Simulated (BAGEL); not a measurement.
**SiN2H4F (SMILES N[Si](N)F) at UHF/STO-3G (density fitting with qzvpp-jkfit)**

Aim: the energy change on altering one bond length of SiN2H4F at UHF/STO-3G (density fitting with qzvpp-jkfit), from 2 runs. 

Program for the calculation: BAGEL 1.2.2.

## (1) The structure to begin with

The species is SiN2H4F (8 atoms), meant as a doublet with charge 0. As SMILES, `N[Si](N)F`. Geometry: relaxed at PBE0-D4/def2-TZVP. This is one conformer, not always the lowest.

Bond lengths: N1–Si2 1.712 Å, Si2–N3 1.701 Å, Si2–F4 1.611 Å, N1–H5 1.008 Å, N1–H6 1.008 Å, N3–H7 1.005 Å, N3–H8 1.009 Å. Angles: N1–Si2–N3 106.6°, N1–Si2–F4 103.4°, N3–Si2–F4 115.9°, Si2–N1–H5 119.3°, Si2–N1–H6 119.1°, Si2–N3–H7 121.7°, Si2–N3–H8 121.3°, H5–N1–H6 111.5°, H7–N3–H8 112.7°.

## (2) A single-point energy at UHF/STO-3G (density fitting with qzvpp-jkfit)

Input file input.json:

```json
{ "bagel": [

{
  "title": "molecule",
  "basis": "sto-3g",
  "df_basis": "qzvpp-jkfit",
  "angstrom": true,
  "geometry": [
    { "atom": "N", "xyz": [      -0.814900,       1.031500,      -0.359900 ] },
    { "atom": "Si", "xyz": [       0.517200,      -0.020700,      -0.581300 ] },
    { "atom": "N", "xyz": [       0.780300,      -0.793300,       0.910700 ] },
    { "atom": "F", "xyz": [       0.045300,      -0.971200,      -1.794000 ] },
    { "atom": "H", "xyz": [      -1.331700,       1.348900,      -1.165000 ] },
    { "atom": "H", "xyz": [      -0.763800,       1.744700,       0.350200 ] },
    { "atom": "H", "xyz": [       1.648600,      -1.254800,       1.120500 ] },
    { "atom": "H", "xyz": [       0.011100,      -1.142300,       1.463200 ] }
  ]
},

{
  "title": "uhf",
  "charge": 0,
  "nopen": 1
},

{
  "title": "print",
  "file": "orbitals.molden",
  "orbitals": true
}

]}
```

On the command line:

```bash
$ BAGEL_NUM_THREADS=1 BAGEL input.json > input.out
```

The program printed:

```text
* using 1 threads per process

  ===============================================================
  ===============================================================

  *** Geometry ***

  { "atom" : "N", "xyz" : [     -1.539938,      1.949252,     -0.680112 ] },
  { "atom" : "Si", "xyz" : [      0.977366,     -0.039117,     -1.098498 ] },
  { "atom" : "N", "xyz" : [      1.474553,     -1.499120,      1.720974 ] },
  { "atom" : "F", "xyz" : [      0.085605,     -1.835302,     -3.390169 ] },
  { "atom" : "H", "xyz" : [     -2.516548,      2.549052,     -2.201531 ] },
  { "atom" : "H", "xyz" : [     -1.443373,      3.297005,      0.661782 ] },
  { "atom" : "H", "xyz" : [      3.115402,     -2.371228,      2.117438 ] },
  { "atom" : "H", "xyz" : [      0.020976,     -2.158634,      2.765047 ] },

  Number of auxiliary basis functions:      431

  Since a DF basis is specified, we compute 2- and 3-index integrals:
    o Being stored without compression. Storage requirement is 0.003 GB

  Number of basis functions:       28
  Number of electrons      :       41

    * METHOD: MOLECULE                             0.11

  *** Open-shell HF ***

  === Nuclear Repulsion ===
   175.0785600732

      * DIIS with orbital gradients will be used.

  === UHF iteration (sto-3g) ===
      0       -493.36673155          0.02865199           0.02
      1       -493.43911939          0.00543013           0.02
      2       -493.44386262          0.00193185           0.02
      3       -493.44468703          0.00085855           0.02
      4       -493.44501878          0.00027424           0.02
      5       -493.44506409          0.00010246           0.02
      6       -493.44507368          0.00003539           0.02
      7       -493.44507486          0.00001286           0.02
      8       -493.44507509          0.00000341           0.02
      9       -493.44507511          0.00000169           0.02
     10       -493.44507511          0.00000076           0.02
     11       -493.44507512          0.00000027           0.02
     12       -493.44507512          0.00000010           0.02
     13       -493.44507512          0.00000005           0.02
     14       -493.44507512          0.00000002           0.02
     15       -493.44507512          0.00000001           0.02
    * SCF iteration converged.

    * S^2 (UHF) is 0.7546

    * Permanent dipole moment:
           (   -0.465742,    -0.377020,    -0.087082) a.u.

    * METHOD: UHF                                  0.44

    * METHOD: PRINT                                0.00

  ===============================================================
```

It took 0.68 s on 1 thread of Arm Neoverse V2, shared host.

## (3) The distorted shape, same level

Input file input.json:

```json
{ "bagel": [

{
  "title": "molecule",
  "basis": "sto-3g",
  "df_basis": "qzvpp-jkfit",
  "angstrom": true,
  "geometry": [
    { "atom": "N", "xyz": [      -0.737365,       0.983880,      -0.239111 ] },
    { "atom": "Si", "xyz": [       0.594735,      -0.068320,      -0.460511 ] },
    { "atom": "N", "xyz": [       0.857835,      -0.840920,       1.031489 ] },
    { "atom": "F", "xyz": [       0.122835,      -1.018820,      -1.673211 ] },
    { "atom": "H", "xyz": [      -1.331700,       1.348900,      -1.165000 ] },
    { "atom": "H", "xyz": [      -0.686265,       1.697080,       0.470989 ] },
    { "atom": "H", "xyz": [       1.726135,      -1.302420,       1.241289 ] },
    { "atom": "H", "xyz": [       0.088635,      -1.189920,       1.583989 ] }
  ]
},

{
  "title": "uhf",
  "nopen": 1
},

{
  "title": "print",
  "file": "orbitals.molden",
  "orbitals": true
}

]}
```

On the command line:

```bash
$ BAGEL_NUM_THREADS=1 BAGEL input.json > input.out
```

The program printed:

```text
* using 1 threads per process

  ===============================================================
  ===============================================================

  *** Geometry ***

  { "atom" : "N", "xyz" : [     -1.393418,      1.859264,     -0.451854 ] },
  { "atom" : "Si", "xyz" : [      1.123886,     -0.129106,     -0.870240 ] },
  { "atom" : "N", "xyz" : [      1.621073,     -1.589108,      1.949232 ] },
  { "atom" : "F", "xyz" : [      0.232125,     -1.925291,     -3.161911 ] },
  { "atom" : "H", "xyz" : [     -2.516548,      2.549052,     -2.201531 ] },
  { "atom" : "H", "xyz" : [     -1.296853,      3.207016,      0.890040 ] },
  { "atom" : "H", "xyz" : [      3.261922,     -2.461217,      2.345696 ] },
  { "atom" : "H", "xyz" : [      0.167496,     -2.248623,      2.993305 ] },

  Number of auxiliary basis functions:      431

  Since a DF basis is specified, we compute 2- and 3-index integrals:
    o Being stored without compression. Storage requirement is 0.003 GB

  Number of basis functions:       28
  Number of electrons      :       41

    * METHOD: MOLECULE                             0.11

  *** Open-shell HF ***

  === Nuclear Repulsion ===
   174.3479401622

      * DIIS with orbital gradients will be used.

  === UHF iteration (sto-3g) ===
      0       -493.34781055          0.02916910           0.02
      1       -493.42149584          0.00567120           0.02
      2       -493.42655139          0.00214542           0.02
      3       -493.42743297          0.00093386           0.02
      4       -493.42782374          0.00032854           0.02
      5       -493.42788213          0.00012749           0.02
      6       -493.42789624          0.00004271           0.02
      7       -493.42789778          0.00001589           0.02
      8       -493.42789809          0.00000423           0.02
      9       -493.42789812          0.00000208           0.02
     10       -493.42789814          0.00000096           0.02
     11       -493.42789814          0.00000035           0.02
     12       -493.42789814          0.00000014           0.02
     13       -493.42789814          0.00000006           0.02
     14       -493.42789814          0.00000003           0.02
     15       -493.42789814          0.00000001           0.02
     16       -493.42789814          0.00000001           0.02
    * SCF iteration converged.

    * S^2 (UHF) is 0.7550

    * Permanent dipole moment:
           (   -0.465218,    -0.372874,    -0.099731) a.u.

    * METHOD: UHF                                  0.45

    * METHOD: PRINT                                0.00

  ===============================================================
```

Wall time 0.68 s (1 thread of Arm Neoverse V2, shared host).

## (4) Outcome

Level: UHF/STO-3G (density fitting with qzvpp-jkfit).

| quantity | value |
| --- | --- |
| first shape: total energy | -493.44508 Eh |
| first shape: dipole moment | 1.54 D |
| first shape: ⟨S²⟩ | 0.755 |
| distorted shape: total energy | -493.42790 Eh |
| distorted shape: dipole moment | 1.54 D |
| distorted shape: ⟨S²⟩ | 0.755 |
| energy change with the N1–H5 bond stretched from 1.008 to 1.159 Å | 0.467 eV |

What this shows: With the N1–H5 bond stretched from 1.008 to 1.159 Å the energy rises by 0.47 eV (10.8 kcal/mol). The first shape isn't relaxed at this level, so the change isn't measured from a minimum. The minimal basis adds a large error of its own.
